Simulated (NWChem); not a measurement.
System meant: C$_{5}$H$_{8}$; SMILES CC#CCC

Here is an NWChem input.

```
start job
memory heap 200 mb stack 900 mb global 1100 mb
geometry units angstroms noautoz
  C      0.220314     2.657371    -0.000884
  C     -0.084786     1.228288     0.026737
  C     -0.342407     0.046407     0.050358
  C     -0.628295    -1.390767     0.076055
  C      0.633605    -2.261414    -0.076211
  H      1.295801     2.833879    -0.127347
  H     -0.087322     3.150721     0.929589
  H     -0.295693     3.161315    -0.827678
  H     -1.339293    -1.637552    -0.724932
  H     -1.135566    -1.646877     1.016840
  H      1.137629    -2.053569    -1.025581
  H      1.343636    -2.062522     0.733012
  H      0.370139    -3.324739    -0.050765
end
basis spherical
  C library def2-svp
  H library def2-svp
end
dft
  odft
  mult 2
  xc pbe0
  iterations 150
  mulliken
end
task dft energy
```

End of the output:

```
 ==============================================================================
                                 internuclear angles
 ------------------------------------------------------------------------------
        center 1       |       center 2       |       center 3       |  degrees
 ------------------------------------------------------------------------------
    2 C                |   1 C                |   6 H                |   111.35
    2 C                |   1 C                |   7 H                |   111.42
    2 C                |   1 C                |   8 H                |   111.42
    6 H                |   1 C                |   7 H                |   107.47
    6 H                |   1 C                |   8 H                |   107.47
    7 H                |   1 C                |   8 H                |   107.50
    1 C                |   2 C                |   3 C                |   179.75
    2 C                |   3 C                |   4 C                |   178.95
    3 C                |   4 C                |   5 C                |   113.12
    3 C                |   4 C                |   9 H                |   109.49
    3 C                |   4 C                |  10 H                |   109.49
    5 C                |   4 C                |   9 H                |   109.33
    5 C                |   4 C                |  10 H                |   109.33
    9 H                |   4 C                |  10 H                |   105.84
    4 C                |   5 C                |  11 H                |   110.82
    4 C                |   5 C                |  12 H                |   110.82
    4 C                |   5 C                |  13 H                |   110.44
   11 H                |   5 C                |  12 H                |   107.93
   11 H                |   5 C                |  13 H                |   108.36
   12 H                |   5 C                |  13 H                |   108.36
 ------------------------------------------------------------------------------
                            number of included internuclear angles:         20
 ==============================================================================

 Summary of "ao basis" -> "" (spherical)
 ------------------------------------------------------------------------------
       Tag                 Description            Shells   Functions and Types
 ---------------- ------------------------------  ------  ---------------------
 C                          def2-svp                 6       14   3s2p1d
 H                          def2-svp                 3        5   2s1p

                                 NWChem DFT Module
                                 -----------------

 Summary of "ao basis" -> "ao basis" (spherical)
 ------------------------------------------------------------------------------
       Tag                 Description            Shells   Functions and Types
 ---------------- ------------------------------  ------  ---------------------
 C                          def2-svp                 6       14   3s2p1d
 H                          def2-svp                 3        5   2s1p

      Symmetry analysis of basis
      --------------------------

        a'         73
        a"         37

  number of electrons :                   38
  multiplicity        :                    2
 ------------------------------------------------------------------------
  no. of electrons and multiplicity not compatible                  38
 ------------------------------------------------------------------------
 ------------------------------------------------------------------------
  current input line :
    29: task dft energy
 ------------------------------------------------------------------------
 ------------------------------------------------------------------------
 There is an error in the input file
 ------------------------------------------------------------------------
 For more information see the NWChem manual at https://nwchemgit.github.io

0: no. of electrons and multiplicity not compatible:Received an Error in Communication
```

Q: Can this run be used? If not, why, and what is the fix?

A: The program refused the input. Cause: the multiplicity doesn't fit the number of electrons (an even count wants an odd multiplicity, and the reverse). This input runs:
```
start job
memory heap 200 mb stack 900 mb global 1100 mb
geometry units angstroms noautoz
  C      0.220314     2.657371    -0.000884
  C     -0.084786     1.228288     0.026737
  C     -0.342407     0.046407     0.050358
  C     -0.628295    -1.390767     0.076055
  C      0.633605    -2.261414    -0.076211
  H      1.295801     2.833879    -0.127347
  H     -0.087322     3.150721     0.929589
  H     -0.295693     3.161315    -0.827678
  H     -1.339293    -1.637552    -0.724932
  H     -1.135566    -1.646877     1.016840
  H      1.137629    -2.053569    -1.025581
  H      1.343636    -2.062522     0.733012
  H      0.370139    -3.324739    -0.050765
end
basis spherical
  * library def2-svp
end
dft
  xc pbe0
  iterations 150
  mulliken
end
task dft energy
```
It converges to -194.90424 Ha (PBE0/def2-SVP).
